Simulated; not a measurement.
# Cs3BaIr: what a guessed cell relaxes into

Where does this trial cell of Cs3BaIr go when cell and atoms are let free?

Program: an electronic-structure code. Level of theory: DFT PBE, scalar-relativistic, plane waves, PAW. These are calculated values, not measurements.

## (1) The structure to begin with

Symmetry: Pm-3m, No. 221, cubic system. The conventional cell has a = 5.821 Å, b = 5.821 Å, c = 5.821 Å, α = 90.00°, β = 90.00°, γ = 90.00°. Cs (site symmetry 4/mmm) is surrounded by 2 Ir at 2.91 Å. Ba (site symmetry m-3m) is surrounded by 12 Cs at 4.12 Å. Ir (site symmetry m-3m) is surrounded by 6 Cs at 2.91 Å.

Coordinates:

```xyz
5
Lattice="5.8213 0.0000 0.0000 0.0000 5.8213 0.0000 0.0000 0.0000 5.8213" Properties=species:S:1:pos:R:3 pbc="T T T"
Cs    2.9107    0.0000    0.0000
Cs    0.0000    2.9107    0.0000
Cs    0.0000    0.0000    2.9107
Ba    2.9107    2.9107    2.9107
Ir    0.0000    0.0000    0.0000
```

The cell is invented: species swapped into a database cell of CuAgF3 (Pm-3m, No. 221), with Ir on the Cu sites, Ba on the Ag sites and Cs on the F sites. Its size is a rough estimate.

## (2) Probe: one point on a coarse mesh

The input, input.yaml:

```yaml
crystal:
  lattice:
    - [5.82130501, 0.0, 0.0]
    - [0.0, 5.82130501, 0.0]
    - [0.0, 0.0, 5.82130501]
  atoms:
    - { symbol: Cs, position: [0.5, 0.0, 0.0] }
    - { symbol: Cs, position: [0.0, 0.5, 0.0] }
    - { symbol: Cs, position: [0.0, 0.0, 0.5] }
    - { symbol: Ba, position: [0.5, 0.5, 0.5] }
    - { symbol: Ir, position: [0.0, 0.0, 0.0] }
basis:
  ecutwfc: 420
kpoints:
  mp_grid: { grid: [4, 4, 4] }
hamiltonian:
  xc: pbe
scf:
  occupations: { method: gaussian, width: 0.1 }
  lower_state_search: "off"
output:
  forces: true
  stress: true
  eigenvalues: true
```

Command:

```sh
$ dft run input.yaml --threads 1 --pin off --max-ram 2048MiB --backend cpu --events-out ev --progress --plain --runs-dir out
```

Output (excerpt; [...] marks lines left out):

```text
[...]
SCF converged after 9 iterations
Free energy (F): -34892.166948 eV
[...]
E sigma→0 (E₀):  -34892.156618 eV
Entropy (-TS):   -0.020661 eV (-4.132 meV/atom)
Fermi energy:    9.245629 eV
[...]
--- Forces (eV/Å), atoms counted from 1 ---
  atom   1  Cs    -0.00000000    -0.00000000    -0.00000000
  atom   2  Cs     0.00000000     0.00000000     0.00000000
  atom   3  Cs     0.00000000    -0.00000000     0.00000000
  atom   4  Ba     0.00000000    -0.00000000     0.00000000
  atom   5  Ir    -0.00000000     0.00000000     0.00000000
[...]
--- Stress (GPa, compression-positive) ---
        5.220318       0.000000       0.000000
        0.000000       5.220318       0.000000
        0.000000       0.000000       5.220318
  P = ⅓ Tr σ = 5.2203 GPa (52.203 kbar)
--- Band table (eV; the first three rows and the last of 10) ---
[...]
```

It took 5.4 s on 1 thread of Intel Xeon Platinum 8259CL at 2.50GHz (Skylake/Cascade Lake), shared host; peak memory 0.51 GiB.

From the probe: pressure 5.2 GPa, largest force 0.00 eV/Å, gap on this mesh none (metal). A cheap, loose relaxation comes first.

## (3) Rough relaxation on the coarse mesh

Edit input.yaml of step 2 so:

```diff
@@ -24 +24,6 @@
   eigenvalues: true
+relax:
+  adjacent_minimum: "off"
+  f_tol: 0.04
+  max_steps: 70
+  cell: { stress_tol: 0.4 }
```

Command:

```sh
$ dft run input.yaml --threads 1 --pin off --max-ram 2048MiB --backend cpu --events-out ev --progress --plain --runs-dir out
```

Output:

```text
Warning: RAYON_NUM_THREADS=1 ignored (pool sized by the plan → 1); use --threads N
Engine: dft, x86_64-unknown-linux-gnu
Pseudopotentials: kind: paw
Pseudopotential: Cs, paw, valence charge 9, recommended cutoff 420 eV (normal), Cs.paw
Pseudopotential: Ba, paw, valence charge 10, recommended cutoff 420 eV (normal), Ba.paw
Pseudopotential: Ir, paw, valence charge 17, recommended cutoff 420 eV (normal), Ir.paw
Functional definition: PBE
  parameter kappa = 0.804
  parameter beta = 0.06672455060314922
  exchange = pbe_x(kappa = kappa, mu = beta*pi^2/3)
  correlation = pbe_c(beta = beta)
Crystal: 5 atoms, lattice volume = 197.270 Å³
Basis set: ecut = 420 eV, 3887 PW (Γ), exchange–correlation on 80×80×80 points (8 copies of the dense FFT grid, shifted against one another)
Bands: 33, of which v1, the nominal top of the filled ones, is band 27 counted from 1 (26 counted from 0)
Symmetry: 48 space group operations
Space group: Pm-3m (ITA 221), of the structure as read, at distance tolerance 5.8e-5 Å
k-points: 10 of 64
Non-local potential: Cs, projectors of the file, l = 0: 3, l = 1: 2, l = 2: 2, l = 3: 2
Non-local potential: Ba, projectors of the file, l = 0: 3, l = 1: 2, l = 2: 2, l = 3: 2
Non-local potential: Ir, projectors of the file, l = 0: 3, l = 1: 2, l = 2: 2, l = 3: 1
PAW form: soft (Blöchl's): semilocal exchange-correlation on the pseudo side does not see the compensation charge
PAW one-centre angular grid: Cs, 194 points (default); XC on 64 Gauss nodes
PAW one-centre angular grid: Ba, 194 points (default); XC on 64 Gauss nodes
PAW one-centre angular grid: Ir, 590 points (default); XC on 64 Gauss nodes
Initial density: superposition of atomic densities (neutral atoms: chi_scale 0, normalization atom), corrected by the library's trained network
Initial wavefunctions: pseudopotential atomic-orbital guess
Functional: x = pbe(κ = 0.804, μ = 0.2195149727645171), c = pbe(β = 0.06672455060314922)
SCF iter   1: F=—  HF=-34892.684521 eV  |F-HF|=—  |Δ(HF+E_count)|=         —  Δρ=2.60e-2  dr2=4.45e0  ethr=1.77e-3  ⟨swp⟩=8.2  Hψ=1569  notcnv=0
preconditioner: auto → Kerker (q_TF=auto, 2.198 Å⁻¹)  [metal: Δε(μ)=0.074 eV  Ē_g=8.294 eV  σ=0.100 eV  W_gap=0.40  n_scr=32 (ndim 8)  ℏωp=16.3 eV  f_vac=0.000  D(μ)=4.37/eV (n_scr^D=26)]
SCF iter   2: F=—  HF=-34892.275551 eV  |F-HF|=—  |Δ(HF+E_count)|=   4.09e-1  Δρ=1.12e-2  dr2=1.19e0  ethr=1.77e-3  ⟨swp⟩=2.2  Hψ=512  notcnv=0  defer=5
SCF iter   3: F=—  HF=-34892.183287 eV  |F-HF|=—  |Δ(HF+E_count)|=   9.23e-2  Δρ=6.69e-3  dr2=9.14e-2  ethr=1.77e-3  ⟨swp⟩=2.6  Hψ=416  notcnv=0  defer=6
SCF iter   4: F=—  HF=-34892.168952 eV  |F-HF|=—  |Δ(HF+E_count)|=   1.43e-2  Δρ=1.22e-3  dr2=1.03e-2  ethr=1.69e-4  ⟨swp⟩=2.5  Hψ=696  notcnv=0  defer=3
SCF iter   5: F=—  HF=-34892.167945 eV  |F-HF|=—  |Δ(HF+E_count)|=   1.01e-3  Δρ=9.78e-4  dr2=5.59e-3  ethr=1.91e-5  ⟨swp⟩=1.2  Hψ=329  notcnv=0  defer=3
SCF iter   6: F=—  HF=-34892.167071 eV  |F-HF|=—  |Δ(HF+E_count)|=   8.73e-4  Δρ=3.70e-4  dr2=6.39e-4  ethr=1.03e-5  ⟨swp⟩=1.8  Hψ=367  notcnv=0  defer=3
SCF iter   7: F=—  HF=-34892.166971 eV  |F-HF|=—  |Δ(HF+E_count)|=   1.00e-4  Δρ=2.78e-5  dr2=2.70e-6  ethr=1.18e-6  ⟨swp⟩=2.0  Hψ=551  notcnv=0  defer=3
SCF iter   8: F=—  HF=-34892.166948 eV  |F-HF|=—  |Δ(HF+E_count)|=   2.33e-5  Δρ=6.32e-6  dr2=1.27e-7  ethr=4.99e-9  ⟨swp⟩=2.7  Hψ=625  notcnv=0  defer=3
SCF iter   9: F=-34892.166948 eV  HF=-34892.166948 eV  |F-HF|=2.70e-9  |Δ(HF+E_count)|=   3.56e-8  Δρ=1.86e-6  dr2=1.24e-8  ethr=1.85e-10  ⟨swp⟩=9.7  Hψ=1712  notcnv=0
SCF 1 converged in 9 iterations: F = -34892.166948 eV  dr2 = 1.24e-8
relax step   1: F+E_penalty+E_count = -34892.16694796 eV  Δ(F+E_penalty+E_count) = +0.000e0 eV  max|allowed force component| = 5.391e-30 eV/Å  Δτ_max = 0.0000 Å  P = +5.220 GPa  Ω = 197.270 Å³  (9 SCF iters, dr2 threshold 1.00e-7 eV, accepted)
Crystal: 5 atoms, lattice volume = 225.807 Å³
Basis set: ecut = 420 eV, 4385 PW (Γ), exchange–correlation on 80×80×80 points (8 copies of the dense FFT grid, shifted against one another)
Initial density: handed on by an earlier stage of this run
Initial wavefunctions: those handed on with the density
SCF iter   1: F=—  HF=-34893.009443 eV  |F-HF|=—  |Δ(HF+E_count)|=         —  Δρ=1.55e-2  dr2=2.00e0  ethr=3.10e-3  ⟨swp⟩=8.4  Hψ=1564  notcnv=0
preconditioner: auto → Resta (q_TF=auto, 2.149 Å⁻¹)  ε∞=4.3  [insulator: Δε(μ)=0.210 eV  Ē_g=8.377 eV  σ=0.100 eV  W_gap=0.80  n_scr=32 (ndim 8)  ℏωp=15.2 eV  f_vac=0.000  D(μ)=3.55/eV (n_scr^D=18)  ε∞_Penn≈4.3]
SCF iter   2: F=—  HF=-34892.841498 eV  |F-HF|=—  |Δ(HF+E_count)|=   1.68e-1  Δρ=4.24e-3  dr2=5.94e-2  ethr=3.10e-3  ⟨swp⟩=1.5  Hψ=415  notcnv=0
preconditioner: auto → Kerker (q_TF=auto, 2.149 Å⁻¹)  [metal: Δε(μ)=0.051 eV  Ē_g=8.202 eV  σ=0.100 eV  W_gap=0.27  n_scr=32 (ndim 8)  ℏωp=15.2 eV  f_vac=0.000  D(μ)=9.66/eV (n_scr^D=80)]
SCF iter   3: F=—  HF=-34892.835682 eV  |F-HF|=—  |Δ(HF+E_count)|=   5.82e-3  Δρ=1.95e-3  dr2=1.80e-2  ethr=1.10e-4  ⟨swp⟩=2.0  Hψ=637  notcnv=0  defer=5
SCF iter   4: F=—  HF=-34892.830353 eV  |F-HF|=—  |Δ(HF+E_count)|=   5.33e-3  Δρ=4.23e-4  dr2=8.30e-4  ethr=3.34e-5  ⟨swp⟩=2.1  Hψ=486  notcnv=0  defer=5
SCF iter   5: F=—  HF=-34892.830320 eV  |F-HF|=—  |Δ(HF+E_count)|=   3.33e-5  Δρ=1.60e-4  dr2=1.03e-4  ethr=1.54e-6  ⟨swp⟩=2.1  Hψ=576  notcnv=0  defer=5
SCF iter   6: F=—  HF=-34892.830280 eV  |F-HF|=—  |Δ(HF+E_count)|=   3.93e-5  Δρ=3.96e-5  dr2=4.67e-6  ethr=1.91e-7  ⟨swp⟩=1.9  Hψ=478  notcnv=0  defer=6
SCF iter   7: F=-34892.830282 eV  HF=-34892.830282 eV  |F-HF|=6.27e-8  |Δ(HF+E_count)|=   1.83e-6  Δρ=7.45e-6  dr2=1.63e-7  ethr=9.26e-10  ⟨swp⟩=11.9  Hψ=2049  notcnv=0
SCF 2 converged in 7 iterations: F = -34892.830282 eV  dr2 = 1.63e-7
relax step   2: F+E_penalty+E_count = -34892.83028224 eV  Δ(F+E_penalty+E_count) = -6.633e-1 eV  max|allowed force component| = 2.104e-30 eV/Å  Δτ_max = 0.0000 Å  P = +2.609 GPa  Ω = 225.807 Å³  energy of the carried Pulay correction = -9.114e-4 eV  (7 SCF iters, dr2 threshold 5.00e-7 eV, accepted)
Crystal: 5 atoms, lattice volume = 258.871 Å³
Basis set: ecut = 420 eV, 5041 PW (Γ), exchange–correlation on 80×80×80 points (8 copies of the dense FFT grid, shifted against one another)
SCF iter   1: F=—  HF=-34893.346045 eV  |F-HF|=—  |Δ(HF+E_count)|=         —  Δρ=1.58e-2  dr2=2.33e0  ethr=3.10e-3  ⟨swp⟩=9.0  Hψ=1625  notcnv=0
preconditioner: auto → Kerker (q_TF=auto, 2.101 Å⁻¹)  [metal: Δε(μ)=0.024 eV  Ē_g=6.672 eV  σ=0.100 eV  W_gap=0.14  n_scr=32 (ndim 8)  ℏωp=13.1 eV  f_vac=0.000  D(μ)=4.82/eV (n_scr^D=26)]
SCF iter   2: F=—  HF=-34893.209206 eV  |F-HF|=—  |Δ(HF+E_count)|=   1.37e-1  Δρ=4.09e-3  dr2=5.84e-2  ethr=3.10e-3  ⟨swp⟩=1.7  Hψ=447  notcnv=0
SCF iter   3: F=—  HF=-34893.199034 eV  |F-HF|=—  |Δ(HF+E_count)|=   1.02e-2  Δρ=1.99e-3  dr2=2.62e-2  ethr=1.08e-4  ⟨swp⟩=2.2  Hψ=473  notcnv=0  defer=1
SCF iter   4: F=—  HF=-34893.192020 eV  |F-HF|=—  |Δ(HF+E_count)|=   7.01e-3  Δρ=9.66e-4  dr2=5.79e-3  ethr=4.84e-5  ⟨swp⟩=2.2  Hψ=534  notcnv=0  defer=1
SCF iter   5: F=—  HF=-34893.191752 eV  |F-HF|=—  |Δ(HF+E_count)|=   2.68e-4  Δρ=6.22e-4  dr2=3.36e-3  ethr=1.07e-5  ⟨swp⟩=2.0  Hψ=484  notcnv=0  defer=1
SCF iter   6: F=—  HF=-34893.191643 eV  |F-HF|=—  |Δ(HF+E_count)|=   1.09e-4  Δρ=1.61e-4  dr2=2.49e-4  ethr=6.22e-6  ⟨swp⟩=1.6  Hψ=336  notcnv=0  defer=1
SCF iter   7: F=—  HF=-34893.191791 eV  |F-HF|=—  |Δ(HF+E_count)|=   1.47e-4  Δρ=5.69e-5  dr2=2.29e-5  ethr=4.61e-7  ⟨swp⟩=2.2  Hψ=534  notcnv=0  defer=4
SCF iter   8: F=—  HF=-34893.191792 eV  |F-HF|=—  |Δ(HF+E_count)|=   1.38e-6  Δρ=1.98e-5  dr2=3.61e-6  ethr=4.24e-8  ⟨swp⟩=1.9  Hψ=375  notcnv=0  defer=4
SCF iter   9: F=-34893.191792 eV  HF=-34893.191792 eV  |F-HF|=1.28e-7  |Δ(HF+E_count)|=   2.06e-8  Δρ=4.64e-6  dr2=1.66e-7  ethr=9.26e-10  ⟨swp⟩=9.0  Hψ=2053  notcnv=0
SCF 3 converged in 9 iterations: F = -34893.191792 eV  dr2 = 1.66e-7
relax step   3: F+E_penalty+E_count = -34893.19179188 eV  Δ(F+E_penalty+E_count) = -3.615e-1 eV  max|allowed force component| = 6.699e-30 eV/Å  Δτ_max = 0.0000 Å  P = +1.037 GPa  Ω = 258.871 Å³  energy of the carried Pulay correction = -1.826e-3 eV  (9 SCF iters, dr2 threshold 5.00e-7 eV, accepted)
Crystal: 5 atoms, lattice volume = 286.458 Å³
Basis set: ecut = 420 eV, 5575 PW (Γ), exchange–correlation on 80×80×80 points (8 copies of the dense FFT grid, shifted against one another)
iter 1 solved again at ethr=2.59e-3 eV; its pass at ethr=3.10e-3 eV (dr2=1.40e0 eV) is discarded
SCF iter   1: F=—  HF=-34893.348047 eV  |F-HF|=—  |Δ(HF+E_count)|=         —  Δρ=1.20e-2  dr2=1.43e0  ethr=2.59e-3  ⟨swp⟩=1.6  Hψ=1811  notcnv=0
preconditioner: auto → Kerker (q_TF=auto, 2.066 Å⁻¹)  [metal: Δε(μ)=0.050 eV  Ē_g=6.389 eV  σ=0.100 eV  W_gap=0.26  n_scr=32 (ndim 8)  ℏωp=12.4 eV  f_vac=0.000  D(μ)=7.03/eV (n_scr^D=32)]
SCF iter   2: F=—  HF=-34893.288925 eV  |F-HF|=—  |Δ(HF+E_count)|=   5.91e-2  Δρ=3.08e-3  dr2=7.34e-2  ethr=2.59e-3  ⟨swp⟩=1.7  Hψ=346  notcnv=0
SCF iter   3: F=—  HF=-34893.283959 eV  |F-HF|=—  |Δ(HF+E_count)|=   4.97e-3  Δρ=1.47e-3  dr2=3.57e-3  ethr=1.36e-4  ⟨swp⟩=2.0  Hψ=414  notcnv=0
SCF iter   4: F=—  HF=-34893.283516 eV  |F-HF|=—  |Δ(HF+E_count)|=   4.43e-4  Δρ=5.94e-4  dr2=3.71e-3  ethr=6.62e-6  ⟨swp⟩=2.0  Hψ=550  notcnv=0
SCF iter   5: F=—  HF=-34893.283447 eV  |F-HF|=—  |Δ(HF+E_count)|=   6.92e-5  Δρ=5.32e-4  dr2=2.38e-3  ethr=6.62e-6  ⟨swp⟩=1.4  Hψ=336  notcnv=0
SCF iter   6: F=—  HF=-34893.283401 eV  |F-HF|=—  |Δ(HF+E_count)|=   4.61e-5  Δρ=2.19e-4  dr2=3.81e-4  ethr=4.40e-6  ⟨swp⟩=1.4  Hψ=337  notcnv=0
SCF iter   7: F=—  HF=-34893.283776 eV  |F-HF|=—  |Δ(HF+E_count)|=   3.75e-4  Δρ=2.68e-5  dr2=4.33e-6  ethr=7.05e-7  ⟨swp⟩=2.0  Hψ=408  notcnv=0
SCF iter   8: F=—  HF=-34893.283778 eV  |F-HF|=—  |Δ(HF+E_count)|=   2.07e-6  Δρ=2.39e-5  dr2=4.29e-6  ethr=8.01e-9  ⟨swp⟩=2.7  Hψ=621  notcnv=0
SCF iter   9: F=—  HF=-34893.283778 eV  |F-HF|=—  |Δ(HF+E_count)|=   3.45e-8  Δρ=1.78e-5  dr2=2.90e-6  ethr=7.94e-9  ⟨swp⟩=1.3  Hψ=338  notcnv=0
SCF iter  10: F=-34893.283778 eV  HF=-34893.283778 eV  |F-HF|=1.20e-7  |Δ(HF+E_count)|=   5.29e-8  Δρ=6.10e-6  dr2=1.51e-7  ethr=9.26e-10  ⟨swp⟩=6.5  Hψ=1829  notcnv=0
SCF 4 converged in 10 iterations: F = -34893.283778 eV  dr2 = 1.51e-7
relax step   4: F+E_penalty+E_count = -34893.28377768 eV  Δ(F+E_penalty+E_count) = -9.199e-2 eV  max|allowed force component| = 4.306e-30 eV/Å  Δτ_max = 0.0000 Å  P = +0.058 GPa  Ω = 286.458 Å³  energy of the carried Pulay correction = -2.495e-3 eV  (10 SCF iters, dr2 threshold 5.00e-7 eV, accepted)
Basis set: ecut = 420 eV, 5575 PW (Γ), exchange–correlation on 90×90×90 points (8 copies of the dense FFT grid, shifted against one another)
Initial wavefunctions: pseudopotential atomic-orbital guess (no wavefunctions were taken with the density)
iter 1 solved again at ethr=2.56e-5 eV; its pass at ethr=3.10e-3 eV (dr2=1.38e-2 eV) is discarded
SCF iter   1: F=—  HF=-34893.326016 eV  |F-HF|=—  |Δ(HF+E_count)|=         —  Δρ=9.77e-4  dr2=1.16e-3  ethr=2.56e-5  ⟨swp⟩=2.6  Hψ=2224  notcnv=0
preconditioner: auto → Kerker (q_TF=auto, 2.066 Å⁻¹)  [metal: Δε(μ)=0.078 eV  Ē_g=6.206 eV  σ=0.100 eV  W_gap=0.37  n_scr=32 (ndim 8)  ℏωp=12.4 eV  f_vac=0.000  D(μ)=11.58/eV (n_scr^D=92)]
SCF iter   2: F=—  HF=-34893.327966 eV  |F-HF|=—  |Δ(HF+E_count)|=   1.95e-3  Δρ=4.58e-4  dr2=9.80e-5  ethr=2.15e-6  ⟨swp⟩=2.0  Hψ=494  notcnv=0
SCF iter   3: F=—  HF=-34893.328655 eV  |F-HF|=—  |Δ(HF+E_count)|=   6.89e-4  Δρ=1.12e-4  dr2=8.83e-6  ethr=1.81e-7  ⟨swp⟩=2.0  Hψ=602  notcnv=0
SCF iter   4: F=—  HF=-34893.328688 eV  |F-HF|=—  |Δ(HF+E_count)|=   3.29e-5  Δρ=1.62e-5  dr2=1.86e-7  ethr=1.64e-8  ⟨swp⟩=2.0  Hψ=602  notcnv=0
SCF iter   5: F=—  HF=-34893.328627 eV  |F-HF|=—  |Δ(HF+E_count)|=   6.08e-5  Δρ=1.13e-6  dr2=1.08e-8  ethr=3.44e-10  ⟨swp⟩=2.0  Hψ=526  notcnv=0
SCF iter   6: F=-34893.328627 eV  HF=-34893.328627 eV  |F-HF|=1.75e-10  |Δ(HF+E_count)|=  9.75e-10  Δρ=3.19e-7  dr2=6.68e-10  ethr=5.93e-12  ⟨swp⟩=5.9  Hψ=1507  notcnv=0
SCF 5 converged in 6 iterations: F = -34893.328627 eV  dr2 = 6.68e-10
relax step   5: F+E_penalty+E_count = -34893.32862697 eV  Δ(F+E_penalty+E_count) = -4.485e-2 eV  max|allowed force component| = 2.347e-30 eV/Å  Δτ_max = 0.0000 Å  P = +0.381 GPa  Ω = 286.458 Å³  stress off target by 3.81e-1 GPa  SCF on the basis re-selected at this cell (its energy is not comparable with the rows above)  (6 SCF iters)
basis re-selected at this cell: Δ(F+E_penalty+E_count) = -4.485e-2 eV, ΔP = +0.323 GPa vs the last step (what re-selecting the basis moved, of the pressure what is left beyond the Pulay correction that the steps carried, after the strain that the cell walked since its last selection, with what the two solves' SCF thresholds leave and, on support functions, any second-order correction that the steps lacked; it is no measure of the basis error at this ecutwfc). The dense FFT grid was sized anew with the basis: this SCF ran on 45×45×45 points, the steps before it on 40×40×40, so part of this shift can come from that change (see relax.cell in the input reference). This SCF's stress stands 3.81e-1 GPa from its target on what of the cell is left free (relax.cell.stress_tol is 4.00e-1 GPa) and its largest allowed force component is 2.35e-30 eV/Å (relax.f_tol is 4.00e-2 eV/Å): within both
SCF converged after 6 iterations
Free energy (F): -34893.328627 eV
Harris-Foulkes:  -34893.328627 eV  (|F-HF|=1.75e-10)
Internal energy: -34893.270350 eV  (E = F + TS)
E sigma→0 (E₀):  -34893.299489 eV
Entropy (-TS):   -0.058277 eV (-11.655 meV/atom)
Fermi energy:    5.591780 eV
--- Per-component energies (eV) ---
  E_band       = -623.414609
  E_kinetic    = 1218.125241
  E_local      = -4526.957942  (includes V_loc(G=0)·N_el)
  E_nonlocal   = 225.501235
  E_hartree    = 1800.360793
  E_xc         = -954.092425
  E_vxc        = -808.616522  (∫ρ·V_xc dr)
  E_paw        = -29650.954070  (= ΣΔE_a)
  E_vpaw       = -332.187976  (= ΣTr[D̂ρ^β])
  E_aug_tail   = 0.000062  (compensation charges beyond the density's cutoff)
  E_ewald      = -3005.253245
  E_smearing   = -0.058277  (= −TS)
  E_closure    = -0.000000  (closes the sum)
  Σ components = -34893.328627   (vs F -34893.328627, Δ=0.00e0)
--- Forces (eV/Å), atoms counted from 1 ---
  atom   1  Cs     0.00000000    -0.00000000     0.00000000
  atom   2  Cs     0.00000000    -0.00000000     0.00000000
  atom   3  Cs     0.00000000     0.00000000     0.00000000
  atom   4  Ba     0.00000000    -0.00000000     0.00000000
  atom   5  Ir     0.00000000    -0.00000000     0.00000000
  max |Σ_I F_I| component: 9.30e-30 eV/Å
--- Stress (GPa, compression-positive) ---
        0.380725       0.000000      -0.000000
        0.000000       0.380725       0.000000
       -0.000000       0.000000       0.380725
  P = ⅓ Tr σ = 0.3807 GPa (3.807 kbar)
--- Band table (eV; the first three rows and the last of 10) ---
  k-point 0: bands = ["-84.3239", "-41.2700", "-41.2700", "-41.2700", "-24.5910", "-16.8076", "-16.7516", "-16.7516", "-9.7250", "-9.7250", "-9.7250", "-3.9239", "-3.9239", "-3.9239", "-3.7140", "-3.7140", "-3.7140", "-3.4398", "-3.4398", "-3.4398", "3.0400", "4.2901", "4.6374", "4.6374", "4.6374", "4.7966", "4.7966", "5.3126", "5.3126", "6.3532", "6.3532", "6.3532", "8.2373"]
  k-point 1: bands = ["-84.3239", "-41.2700", "-41.2700", "-41.2700", "-24.5910", "-16.8001", "-16.7576", "-16.7516", "-9.7254", "-9.7247", "-9.7247", "-3.8981", "-3.8933", "-3.8933", "-3.7308", "-3.7308", "-3.7225", "-3.5578", "-3.4638", "-3.4638", "3.3797", "4.4676", "4.6668", "4.7614", "4.7614", "4.8055", "5.0763", "5.4748", "5.5233", "6.3218", "6.4434", "6.4434", "7.4491"]
  k-point 2: bands = ["-84.3239", "-41.2700", "-41.2700", "-41.2700", "-24.5910", "-16.7891", "-16.7671", "-16.7515", "-9.7257", "-9.7243", "-9.7243", "-3.8476", "-3.8476", "-3.8264", "-3.7622", "-3.7622", "-3.7309", "-3.7179", "-3.4882", "-3.4882", "3.7707", "4.5946", "4.6979", "4.8115", "4.9014", "4.9014", "5.5250", "5.7870", "5.7987", "6.2880", "6.5454", "6.5454", "6.7515"]
  k-point 9: bands = ["-84.3239", "-41.2700", "-41.2700", "-41.2700", "-24.5909", "-16.7668", "-16.7668", "-16.7668", "-9.7281", "-9.7281", "-9.7281", "-4.1315", "-3.9604", "-3.9604", "-3.9604", "-3.5710", "-3.5710", "-3.5710", "-3.4787", "-3.4787", "5.0320", "5.1115", "5.1115", "5.1115", "5.4921", "5.4921", "5.4921", "5.5891", "5.5891", "5.7513", "6.7955", "6.7955", "7.1978"]
--- Relaxed structure (4 steps of the walk, 4 accepted, 1 SCFs on fresh bases) ---
  F+E_penalty+E_count = -34893.32862697 eV   max|allowed force component| = 2.347e-30 eV/Å   (the final SCF, on the basis selected at the relaxed cell)
  cell:  # Å, volume = 286.4578 Å³
    - [6.592045850223725, 7.944461020597348e-34, -1.0271626370065257e-33]
    - [-4.854948401476156e-33, 6.592045850223725, 0.0]
    - [-1.0271626370065257e-33, 0.0, 6.592045850223725]
  atoms:
    - { symbol: Cs, position: [0.5, -1.0855740455454728e-36, 1.240656052043025e-36] }
    - { symbol: Cs, position: [1.1028053796518026e-36, 0.5, 1.2406560520467783e-36] }
    - { symbol: Cs, position: [1.1028053796383532e-36, -1.4302007266513323e-36, 0.5] }
    - { symbol: Ba, position: [0.5, 0.5, 0.5] }
    - { symbol: Ir, position: [4.3836513838996176e-35, -7.461167646297347e-36, -2.205610759188561e-36] }
```

Run time: 31 s. Hardware: 1 thread of Intel Xeon Platinum 8259CL at 2.50GHz (Skylake/Cascade Lake), shared host; peak memory 0.6 GiB.

The steps of the relaxation:

```csv
step,E - E(step 1) (eV/cell),largest force component (eV/Å),pressure (GPa),volume (Å³)
1,0.0000,0.0000,5.22,197.27
2,-0.6633,0.0000,2.61,225.81
3,-1.0248,0.0000,1.04,258.87
4,-1.1168,0.0000,0.06,286.46
5,-1.1617,0.0000,0.38,286.46
```

Step 1 is the start. Step 5 repeats the geometry before it on a plane-wave basis chosen anew for that cell, so its energy need not be comparable with the rows above.

|  | before | after | change |
| --- | --- | --- | --- |
| a (Å) | 5.821 | 6.592 | +13.2 % |
| b (Å) | 5.821 | 6.592 | +13.2 % |
| c (Å) | 5.821 | 6.592 | +13.2 % |
| volume (Å³/atom) | 39.45 | 57.29 | +45.2 % |
| shortest distance (Å) | 2.911 | 3.296 | +13.2 % |
| space group (0.01 Å) | Pm-3m | Pm-3m | same |

Forces and stress were held to the start's 48 operations: a distortion of lower symmetry was not tested.

[end of part 1 of 3]
